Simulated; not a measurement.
# Er3O: one candidate of a structure search, part 2 of 2

Where does this trial cell of Er3O go when cell and atoms are let free?

DFT PBE, scalar-relativistic, plane waves, PAW; 4f electrons in the core of a trivalent norm-conserving potential. The steps go on from the part before.

## Step 4: Relaxation on the finer mesh

The end of the coarse run is made exact in the group found at a tolerance of 0.06 Å and reduced to its primitive cell.

File input.yaml:

```yaml
crystal:
  lattice:
    - [4.5517753046, 0.0, 0.0]
    - [0.0, 4.5517753046, 0.0]
    - [0.0, 0.0, 4.5517753046]
  atoms:
    - { symbol: Er, position: [0.0, 0.5, 0.5] }
    - { symbol: Er, position: [0.5, 0.0, 0.5] }
    - { symbol: Er, position: [0.5, 0.5, 0.0] }
    - { symbol: O, position: [0.0, 0.0, 0.0] }
basis:
  ecutwfc: 770
kpoints:
  mp_grid: { grid: [10, 10, 10] }
hamiltonian:
  xc: pbe
  pseudopotentials:
    kind: paw
    paw: { Er: "pseudopotentials/pbe/nc/lanthanide_3plus/Er.nc.paw" }
scf:
  occupations: { method: gaussian, width: 0.1 }
output:
  forces: true
  stress: true
  eigenvalues: true
  write_density: true
  write_potential: true
  elf: true
  volumetric_format: npy
relax:
  adjacent_minimum: "off"
  f_tol: 0.01
  max_steps: 80
  cell: { stress_tol: 0.05 }
```

Command:

```
$ dft run input.yaml --threads 1 --pin off --max-ram 2560MiB --backend cpu --events-out ev --progress --plain --runs-dir out
```

The program printed:

```text
Warning: RAYON_NUM_THREADS=1 ignored (pool sized by the plan → 1); use --threads N
Er: read from a norm-conserving record beside PAW files; such a site has no one-centre terms, and under a hybrid no exact exchange with its core (scaled_semilocal), whatever hamiltonian.pseudopotentials.frozen_core_exchange says
Engine: dft, aarch64-unknown-linux-gnu
Pseudopotentials: kind: paw
Pseudopotential: Er, nc, valence charge 11, recommended cutoff 761.918815 eV (normal), <dir>
Pseudopotential: O, paw, valence charge 6, recommended cutoff 420 eV (normal), O.paw
Functional definition: PBE
  parameter kappa = 0.804
  parameter beta = 0.06672455060314922
  exchange = pbe_x(kappa = kappa, mu = beta*pi^2/3)
  correlation = pbe_c(beta = beta)
Crystal: 4 atoms, lattice volume = 94.307 Å³
Basis set: ecut = 770 eV, 4625 PW (Γ), exchange–correlation on 90×90×90 points (8 copies of the dense FFT grid, shifted against one another)
Bands: 24, of which v1, the nominal top of the filled ones, is band 20 counted from 1 (19 counted from 0)
Symmetry: 48 space group operations
Space group: Pm-3m (ITA 221), of the structure as read, at distance tolerance 4.6e-5 Å
k-points: 56 of 1000
Non-local potential: Er, projectors of the file, l = 0: 2, l = 1: 2, l = 2: 2, l = 3: 1
Non-local potential: O, projectors of the file, l = 0: 2, l = 1: 2, l = 2: 1
PAW form: soft (Blöchl's): semilocal exchange-correlation on the pseudo side does not see the compensation charge
PAW one-centre angular grid: O, 110 points (default); XC on 64 Gauss nodes
Initial density: superposition of atomic densities (chi_scale 0.1, normalization cell, long waves kept (reshape's long-wave potential 0.03 eV rms))
Initial wavefunctions: pseudopotential atomic-orbital guess
Functional: x = pbe(κ = 0.804, μ = 0.2195149727645171), c = pbe(β = 0.06672455060314922)
SCF iter   1: F=—  HF=-4264.699791 eV  |F-HF|=—  |Δ(HF+E_count)|=         —  Δρ=2.80e-1  dr2=1.34e2  ethr=3.10e-3  ⟨swp⟩=6.1  Hψ=6162  notcnv=0
preconditioner: auto → Kerker (q_TF=auto, 2.355 Å⁻¹)  [metal: Δε(μ)=0.005 eV  Ē_g=4.017 eV  σ=0.100 eV  W_gap=0.03  n_scr=18 (ndim 8)  ℏωp=14.8 eV  f_vac=0.000  D(μ)=5.01/eV (n_scr^D=56)]
SCF iter   2: F=—  HF=-4257.912889 eV  |F-HF|=—  |Δ(HF+E_count)|=    6.79e0  Δρ=2.15e-1  dr2=3.72e1  ethr=3.10e-3  ⟨swp⟩=5.5  Hψ=4780  notcnv=0  defer=2
SCF iter   3: F=—  HF=-4250.303592 eV  |F-HF|=—  |Δ(HF+E_count)|=    7.61e0  Δρ=5.41e-2  dr2=3.25e0  ethr=3.10e-3  ⟨swp⟩=4.4  Hψ=3181  notcnv=0  defer=3
SCF iter   4: F=—  HF=-4249.964508 eV  |F-HF|=—  |Δ(HF+E_count)|=   3.39e-1  Δρ=3.98e-2  dr2=2.60e0  ethr=3.10e-3  ⟨swp⟩=3.5  Hψ=2744  notcnv=0  defer=2
SCF iter   5: F=—  HF=-4249.697653 eV  |F-HF|=—  |Δ(HF+E_count)|=   2.67e-1  Δρ=1.01e-2  dr2=2.72e-1  ethr=3.10e-3  ⟨swp⟩=2.6  Hψ=2192  notcnv=0  defer=3
SCF iter   6: F=—  HF=-4249.665014 eV  |F-HF|=—  |Δ(HF+E_count)|=   3.26e-2  Δρ=4.67e-3  dr2=6.22e-2  ethr=6.98e-4  ⟨swp⟩=1.5  Hψ=1435  notcnv=0  defer=3
SCF iter   7: F=—  HF=-4249.658007 eV  |F-HF|=—  |Δ(HF+E_count)|=   7.01e-3  Δρ=3.18e-3  dr2=2.08e-2  ethr=1.59e-4  ⟨swp⟩=1.3  Hψ=1384  notcnv=0  defer=3
SCF iter   8: F=—  HF=-4249.655849 eV  |F-HF|=—  |Δ(HF+E_count)|=   2.16e-3  Δρ=1.10e-3  dr2=2.76e-3  ethr=5.33e-5  ⟨swp⟩=1.9  Hψ=1517  notcnv=0  defer=4
SCF iter   9: F=—  HF=-4249.655501 eV  |F-HF|=—  |Δ(HF+E_count)|=   3.48e-4  Δρ=2.01e-4  dr2=4.85e-5  ethr=7.08e-6  ⟨swp⟩=2.0  Hψ=1726  notcnv=0  defer=1
SCF iter  10: F=—  HF=-4249.655438 eV  |F-HF|=—  |Δ(HF+E_count)|=   6.29e-5  Δρ=7.99e-5  dr2=9.14e-6  ethr=1.24e-7  ⟨swp⟩=2.2  Hψ=1871  notcnv=0  defer=1
SCF iter  11: F=—  HF=-4249.655437 eV  |F-HF|=—  |Δ(HF+E_count)|=   9.61e-7  Δρ=1.74e-5  dr2=4.89e-7  ethr=2.34e-8  ⟨swp⟩=2.0  Hψ=1486  notcnv=0  defer=1
SCF iter  12: F=-4249.655437 eV  HF=-4249.655437 eV  |F-HF|=6.54e-9  |Δ(HF+E_count)|=   5.54e-8  Δρ=2.19e-6  dr2=7.58e-9  ethr=2.56e-10  ⟨swp⟩=14.0  Hψ=11586  notcnv=0
SCF 1 converged in 12 iterations: F = -4249.655437 eV  dr2 = 7.58e-9
relax step   1: F+E_penalty+E_count = -4249.65543734 eV  Δ(F+E_penalty+E_count) = +0.000e0 eV  max|allowed force component| = 2.546e-29 eV/Å  Δτ_max = 0.0000 Å  P = -0.513 GPa  Ω = 94.307 Å³  (12 SCF iters, dr2 threshold 1.00e-7 eV, accepted)
Crystal: 4 atoms, lattice volume = 92.764 Å³
Basis set: ecut = 770 eV, 4457 PW (Γ), exchange–correlation on 90×90×90 points (8 copies of the dense FFT grid, shifted against one another)
Initial density: handed on by an earlier stage of this run
Initial wavefunctions: those handed on with the density
iter 1 solved again at ethr=1.06e-4 eV; its pass at ethr=3.10e-3 eV (dr2=4.15e-2 eV) is discarded
SCF iter   1: F=—  HF=-4249.662469 eV  |F-HF|=—  |Δ(HF+E_count)|=         —  Δρ=4.88e-3  dr2=4.03e-2  ethr=1.06e-4  ⟨swp⟩=1.0  Hψ=7663  notcnv=0
preconditioner: auto → Kerker (q_TF=auto, 2.361 Å⁻¹)  [metal: Δε(μ)=0.018 eV  Ē_g=3.180 eV  σ=0.100 eV  W_gap=0.10  n_scr=18 (ndim 8)  ℏωp=13.9 eV  f_vac=0.000  D(μ)=5.14/eV (n_scr^D=56)]
SCF iter   2: F=—  HF=-4249.658152 eV  |F-HF|=—  |Δ(HF+E_count)|=   4.32e-3  Δρ=1.19e-3  dr2=4.72e-3  ethr=1.03e-4  ⟨swp⟩=2.0  Hψ=1463  notcnv=0
SCF iter   3: F=—  HF=-4249.657297 eV  |F-HF|=—  |Δ(HF+E_count)|=   8.55e-4  Δρ=4.60e-4  dr2=6.76e-4  ethr=1.21e-5  ⟨swp⟩=1.8  Hψ=1410  notcnv=0
SCF iter   4: F=—  HF=-4249.657099 eV  |F-HF|=—  |Δ(HF+E_count)|=   1.98e-4  Δρ=1.50e-4  dr2=1.58e-5  ethr=1.73e-6  ⟨swp⟩=2.1  Hψ=1677  notcnv=0
SCF iter   5: F=—  HF=-4249.657039 eV  |F-HF|=—  |Δ(HF+E_count)|=   5.95e-5  Δρ=3.46e-5  dr2=5.10e-7  ethr=4.06e-8  ⟨swp⟩=2.0  Hψ=2403  notcnv=0
SCF iter   6: F=-4249.657039 eV  HF=-4249.657039 eV  |F-HF|=1.79e-8  |Δ(HF+E_count)|=   8.62e-8  Δρ=1.15e-5  dr2=7.00e-8  ethr=1.03e-9  ⟨swp⟩=11.9  Hψ=10694  notcnv=0
SCF 2 converged in 6 iterations: F = -4249.657039 eV  dr2 = 7.00e-8
relax step   2: F+E_penalty+E_count = -4249.65703946 eV  Δ(F+E_penalty+E_count) = -1.602e-3 eV  max|allowed force component| = 6.598e-30 eV/Å  Δτ_max = 0.0000 Å  P = +0.205 GPa  Ω = 92.764 Å³  energy of the carried Pulay correction = +8.141e-5 eV  (6 SCF iters, dr2 threshold 4.00e-7 eV, accepted)
Crystal: 4 atoms, lattice volume = 93.200 Å³
Basis set: ecut = 770 eV, 4553 PW (Γ), exchange–correlation on 90×90×90 points (8 copies of the dense FFT grid, shifted against one another)
iter 1 solved again at ethr=8.46e-6 eV; its pass at ethr=3.10e-3 eV (dr2=3.30e-3 eV) is discarded
SCF iter   1: F=—  HF=-4249.657786 eV  |F-HF|=—  |Δ(HF+E_count)|=         —  Δρ=1.38e-3  dr2=3.25e-3  ethr=8.46e-6  ⟨swp⟩=2.0  Hψ=7139  notcnv=0
preconditioner: auto → Kerker (q_TF=auto, 2.360 Å⁻¹)  [metal: Δε(μ)=0.009 eV  Ē_g=3.213 eV  σ=0.100 eV  W_gap=0.05  n_scr=18 (ndim 8)  ℏωp=13.9 eV  f_vac=0.000  D(μ)=5.15/eV (n_scr^D=56)]
SCF iter   2: F=—  HF=-4249.657445 eV  |F-HF|=—  |Δ(HF+E_count)|=   3.41e-4  Δρ=3.19e-4  dr2=3.53e-4  ethr=8.34e-6  ⟨swp⟩=2.0  Hψ=1489  notcnv=0
SCF iter   3: F=—  HF=-4249.657373 eV  |F-HF|=—  |Δ(HF+E_count)|=   7.21e-5  Δρ=1.33e-4  dr2=6.81e-5  ethr=9.06e-7  ⟨swp⟩=1.7  Hψ=1409  notcnv=0
SCF iter   4: F=—  HF=-4249.657291 eV  |F-HF|=—  |Δ(HF+E_count)|=   8.20e-5  Δρ=7.47e-5  dr2=4.43e-6  ethr=1.75e-7  ⟨swp⟩=2.0  Hψ=1595  notcnv=0
SCF iter   5: F=—  HF=-4249.657291 eV  |F-HF|=—  |Δ(HF+E_count)|=   4.36e-7  Δρ=2.26e-5  dr2=4.20e-7  ethr=1.14e-8  ⟨swp⟩=2.0  Hψ=1741  notcnv=0
SCF iter   6: F=-4249.657291 eV  HF=-4249.657291 eV  |F-HF|=1.85e-8  |Δ(HF+E_count)|=   5.00e-8  Δρ=5.17e-6  dr2=2.31e-8  ethr=2.70e-10  ⟨swp⟩=11.1  Hψ=10175  notcnv=0
SCF 3 converged in 6 iterations: F = -4249.657291 eV  dr2 = 2.31e-8
relax step   3: F+E_penalty+E_count = -4249.65729063 eV  Δ(F+E_penalty+E_count) = -2.512e-4 eV  max|allowed force component| = 5.851e-30 eV/Å  Δτ_max = 0.0000 Å  P = -0.003 GPa  Ω = 93.200 Å³  energy of the carried Pulay correction = +5.827e-5 eV  (6 SCF iters, dr2 threshold 1.05e-7 eV, accepted)
Initial wavefunctions: pseudopotential atomic-orbital guess (no wavefunctions were taken with the density)
iter 1 solved again at ethr=1.12e-7 eV; its pass at ethr=3.10e-3 eV (dr2=4.37e-5 eV) is discarded
SCF iter   1: F=—  HF=-4249.657303 eV  |F-HF|=—  |Δ(HF+E_count)|=         —  Δρ=9.15e-6  dr2=2.44e-8  ethr=1.12e-7  ⟨swp⟩=3.7  Hψ=10112  notcnv=0
preconditioner: auto → Kerker (q_TF=auto, 2.360 Å⁻¹)  [metal: Δε(μ)=0.013 eV  Ē_g=3.204 eV  σ=0.100 eV  W_gap=0.07  n_scr=18 (ndim 8)  ℏωp=13.9 eV  f_vac=0.000  D(μ)=5.17/eV (n_scr^D=56)]
SCF iter   2: F=—  HF=-4249.657239 eV  |F-HF|=—  |Δ(HF+E_count)|=   6.45e-5  Δρ=4.24e-6  dr2=3.25e-9  ethr=6.26e-11  ⟨swp⟩=2.9  Hψ=2682  notcnv=0
SCF iter   3: F=—  HF=-4249.657239 eV  |F-HF|=—  |Δ(HF+E_count)|=   7.52e-9  Δρ=9.62e-7  dr2=4.12e-10  ethr=8.34e-12  ⟨swp⟩=2.1  Hψ=1795  notcnv=0
iter 4 did not close the SCF: its close was put off for the readings that it lacked (scf_convergence_deferred on its scf_iter line)
SCF iter   4: F=-4249.657239 eV  HF=-4249.657239 eV  |F-HF|=1.36e-11  |Δ(HF+E_count)|=  3.80e-10  Δρ=2.00e-7  dr2=1.75e-11  ethr=1.06e-12  ⟨swp⟩=2.1  Hψ=1784  notcnv=0
iter 5 did not close the SCF: its close was put off for the readings that it lacked (scf_convergence_deferred on its scf_iter line)
SCF iter   5: F=-4249.657239 eV  HF=-4249.657239 eV  |F-HF|=0.00e0  |Δ(HF+E_count)|=  1.55e-11  Δρ=3.73e-8  dr2=8.50e-13  ethr=1.00e-12  ⟨swp⟩=1.0  Hψ=1344  notcnv=0
iter 6 did not close the SCF: its close was put off for the readings that it lacked (scf_convergence_deferred on its scf_iter line)
SCF iter   6: F=-4249.657239 eV  HF=-4249.657239 eV  |F-HF|=9.09e-13  |Δ(HF+E_count)|=  1.82e-12  Δρ=7.30e-9  dr2=4.42e-14  ethr=1.00e-12  ⟨swp⟩=1.0  Hψ=1344  notcnv=0
iter 7 did not close the SCF: its close was put off for the readings that it lacked (scf_convergence_deferred on its scf_iter line)
SCF iter   7: F=-4249.657239 eV  HF=-4249.657239 eV  |F-HF|=0.00e0  |Δ(HF+E_count)|=  9.09e-13  Δρ=2.56e-9  dr2=2.34e-15  ethr=1.00e-12  ⟨swp⟩=1.0  Hψ=1344  notcnv=0
SCF iter   8: F=-4249.657239 eV  HF=-4249.657239 eV  |F-HF|=9.09e-13  |Δ(HF+E_count)|=  9.09e-13  Δρ=3.81e-10  dr2=1.05e-16  ethr=1.00e-12  ⟨swp⟩=3.0  Hψ=4350  notcnv=0
SCF 4 converged in 8 iterations: F = -4249.657239 eV  dr2 = 1.05e-16
relax step   4: F+E_penalty+E_count = -4249.65723853 eV  Δ(F+E_penalty+E_count) = +5.210e-5 eV  max|allowed force component| = 9.203e-30 eV/Å  Δτ_max = 0.0000 Å  P = -0.004 GPa  Ω = 93.200 Å³  stress off target by 4.36e-3 GPa  SCF on the basis re-selected at this cell (its energy is not comparable with the rows above)  (8 SCF iters)
basis re-selected at this cell: Δ(F+E_penalty+E_count) = +5.210e-5 eV, ΔP = -0.002 GPa vs the last step (what re-selecting the basis moved, of the pressure what is left beyond the Pulay correction that the steps carried, after the strain that the cell walked since its last selection, with what the two solves' SCF thresholds leave and, on support functions, any second-order correction that the steps lacked; it is no measure of the basis error at this ecutwfc). This SCF's stress stands 4.36e-3 GPa from its target on what of the cell is left free (relax.cell.stress_tol is 5.00e-2 GPa) and its largest allowed force component is 9.20e-30 eV/Å (relax.f_tol is 1.00e-2 eV/Å): within both
SCF converged after 8 iterations
Free energy (F): -4249.657239 eV
Harris-Foulkes:  -4249.657239 eV  (|F-HF|=9.09e-13)
Internal energy: -4249.631396 eV  (E = F + TS)
E sigma→0 (E₀):  -4249.644318 eV
Entropy (-TS):   -0.025842 eV (-6.461 meV/atom)
Fermi energy:    10.736355 eV
--- Per-component energies (eV) ---
  E_band       = -394.477500
  E_kinetic    = 1085.186898
  E_local      = -1958.776503  (includes V_loc(G=0)·N_el)
  E_nonlocal   = 30.833030
  E_hartree    = 599.343917
  E_xc         = -1014.323863
  E_vxc        = -716.847763  (∫ρ·V_xc dr)
  E_paw        = -156.255355  (= ΣΔE_a)
  E_vpaw       = -33.561150  (= ΣTr[D̂ρ^β])
  E_aug_tail   = 0.000153  (compensation charges beyond the density's cutoff)
  E_ewald      = -2835.639674
  E_smearing   = -0.025842  (= −TS)
  E_closure    = 0.000000  (closes the sum)
  Σ components = -4249.657239   (vs F -4249.657239, Δ=0.00e0)
--- Forces (eV/Å), atoms counted from 1 ---
  atom   1  Er     0.00000000    -0.00000000    -0.00000000
  atom   2  Er     0.00000000     0.00000000     0.00000000
  atom   3  Er    -0.00000000     0.00000000     0.00000000
  atom   4  O     -0.00000000     0.00000000     0.00000000
  max |Σ_I F_I| component: 9.47e-30 eV/Å
--- Stress (GPa, compression-positive) ---
       -0.004361      -0.000000       0.000000
       -0.000000      -0.004361       0.000000
        0.000000       0.000000      -0.004361
  P = ⅓ Tr σ = -0.0044 GPa (-0.044 kbar)
--- Band table (eV; the first three rows and the last of 56) ---
  k-point 0: bands = ["-40.2139", "-40.0782", "-40.0782", "-14.4741", "-14.4741", "-14.4741", "-13.9664", "-13.9664", "-13.9664", "-13.5611", "-13.5611", "-13.5611", "-6.4079", "5.9300", "7.9216", "7.9216", "7.9216", "8.9963", "9.5648", "9.5648", "9.9913", "9.9913", "9.9913", "14.6771"]
  k-point 1: bands = ["-40.2110", "-40.0811", "-40.0782", "-14.4620", "-14.4620", "-14.4567", "-13.9707", "-13.9707", "-13.9685", "-13.5866", "-13.5706", "-13.5706", "-6.4025", "5.9981", "7.7853", "7.8838", "7.8838", "9.1486", "9.6817", "9.7288", "10.0283", "10.1077", "10.1077", "14.5547"]
  k-point 2: bands = ["-40.2026", "-40.0896", "-40.0781", "-14.4277", "-14.4277", "-14.4057", "-13.9845", "-13.9845", "-13.9741", "-13.6589", "-13.5957", "-13.5957", "-6.3882", "6.1420", "7.6373", "7.7947", "7.7947", "9.4317", "10.0216", "10.1318", "10.1440", "10.4350", "10.4350", "14.2427"]
  k-point 55: bands = ["-40.1227", "-40.1227", "-40.1227", "-14.7208", "-14.4498", "-14.4498", "-14.4498", "-13.6683", "-13.6683", "-13.6683", "-13.5289", "-13.5289", "-6.3715", "7.6159", "7.6159", "7.6159", "8.7396", "8.7396", "8.7396", "10.4272", "12.4874", "12.4874", "12.4874", "12.5651"]
--- Relaxed structure (3 steps of the walk, 3 accepted, 1 SCFs on fresh bases) ---
  F+E_penalty+E_count = -4249.65723853 eV   max|allowed force component| = 9.203e-30 eV/Å   (the final SCF, on the basis selected at the relaxed cell)
  cell:  # Å, volume = 93.2001 Å³
    - [4.533902430375444, 9.62964972193618e-35, -1.2839532962581572e-34]
    - [-3.209883240645393e-35, 4.533902430375444, 0.0]
    - [-3.209883240645393e-34, 0.0, 4.533902430375444]
  atoms:
    - { symbol: Er, position: [2.2037302934829315e-37, 0.5, 0.5] }
    - { symbol: Er, position: [0.5, 1.928264006623071e-36, 0.5] }
    - { symbol: Er, position: [0.5, 0.5, 2.424103322626765e-36] }
    - { symbol: O, position: [1.079827843709458e-35, 4.572740358573275e-36, -1.5426112053065557e-36] }
```

Wall time 90 s (1 thread of Arm Neoverse V1, shared host); peak memory 0.54 GiB.

Step by step:

```csv
step,E - E(step 1) (eV/cell),largest force component (eV/Å),pressure (GPa),volume (Å³)
1,0.0000,0.0000,-0.51,94.31
2,-0.0016,0.0000,0.21,92.76
3,-0.0019,0.0000,0.00,93.20
4,-0.0018,0.0000,0.00,93.20
```

Step 1 is the start. Step 4 repeats the geometry before it on a plane-wave basis chosen anew for that cell, so its energy need not be comparable with the rows above.

|  | before | after | change |
| --- | --- | --- | --- |
| a (Å) | 4.552 | 4.534 | -0.4 % |
| b (Å) | 4.552 | 4.534 | -0.4 % |
| c (Å) | 4.552 | 4.534 | -0.4 % |
| volume (Å³/atom) | 23.58 | 23.30 | -1.2 % |
| shortest distance (Å) | 3.219 | 3.206 | -0.4 % |
| space group (0.01 Å) | Pm-3m | Pm-3m | same |

Forces and stress were held to the start's 48 operations: a distortion of lower symmetry was not tested.

Density in a lattice plane of the grid's cell (edges 4.53 and 4.53 Å, at 0.000 of the third edge), which holds Er and O.

Values in e/Å³, 12 rows by 12 columns:
```
4.55 2.47 0.59 0.16 0.08 0.07 0.07 0.07 0.08 0.16 0.59 2.47
0.92 0.59 0.24 0.11 0.08 0.09 0.09 0.09 0.08 0.11 0.24 0.59
0.19 0.16 0.11 0.09 0.12 0.22 0.29 0.22 0.12 0.09 0.11 0.16
0.08 0.08 0.08 0.12 0.39 1.22 1.80 1.22 0.39 0.12 0.08 0.08
0.07 0.07 0.09 0.22 1.22 2.95 2.84 2.95 1.22 0.22 0.09 0.07
0.07 0.07 0.09 0.29 1.80 2.84 1.38 2.84 1.80 0.29 0.09 0.07
0.07 0.07 0.09 0.22 1.22 2.95 2.84 2.95 1.22 0.22 0.09 0.07
0.08 0.08 0.08 0.12 0.39 1.22 1.80 1.22 0.39 0.12 0.08 0.08
0.19 0.16 0.11 0.09 0.12 0.22 0.29 0.22 0.12 0.09 0.11 0.16
0.92 0.59 0.24 0.11 0.08 0.09 0.09 0.09 0.08 0.11 0.24 0.59
4.55 2.47 0.59 0.16 0.08 0.07 0.07 0.07 0.08 0.16 0.59 2.47
7.57 4.55 0.92 0.19 0.08 0.07 0.07 0.07 0.08 0.19 0.92 4.55
```
Columns run along the first of these edges and rows up along the second, over one cell in 12 and 12 even steps from the bottom left corner. Atoms in the plane (fractional): Er at (0.50, 0.50), O at (0.00, 1.00).

ELF in the same plane.

Ten even steps from '0' (0.06) to '9' (0.85):
```
579986321123332112368997
999975311112221111357999
998753210001110001235789
776532100000000000123567
433210000011211000001233
111100001356765310000111
111100014799999741000111
222100037998889973000122
332100158984248985100123
332100269962026996200123
332100158984248985100123
222100037998889973000122
111100014799999741000111
111100001356765310000111
433210000011211000001233
776532100000000000123567
998753210001110001235789
999975311112221111357999
579986321123332112368997
358996421123332112469985
```
Columns run along the first of these edges and rows up along the second, over one cell in 24 and 20 even steps from the bottom left corner. Atoms in the plane (fractional): Er at (0.50, 0.50), O at (0.00, 1.00).

Both are smooth fields of the valence electrons: close to the nuclei they are not physical.

Outside the cores ELF peaks at 0.82 in the shell around O, 0.6 Å from O; 0.51 between the atoms, 2.2 Å from Er.

## Step 5: Outcome

This closing draws on all 2 parts. Changes of volume or cell count from the first structure of part 1.

| quantity | value |
| --- | --- |
| symmetry at the end (tolerance 0.05 Å) | space group Pm-3m (No. 221) |
| conventional cell | a = 4.534 Å, b = 4.534 Å, c = 4.534 Å, α = 90.00°, β = 90.00°, γ = 90.00° |
| volume | 23.30 Å³/atom |
| energy over the elements (uncorrected; H, N, O, F and Cl as molecules) | +0.13 eV/atom |
| gap on the mesh | none (metal) |

The space group Pm-3m (No. 221) is kept, and the volume per atom grows by 6.7 % from the first guess. With a positive formation energy it can't be a ground state. No finished test with a distortion of lower symmetry is shown, so the end may be a saddle point. The runs treat Er without spin-orbit coupling. Spin polarisation is off in the runs that give these values; a magnetic solution could lie lower. The lanthanide's 4f electrons sit in the core of its potential, so it is trivalent by construction and shows no f bands or moments.

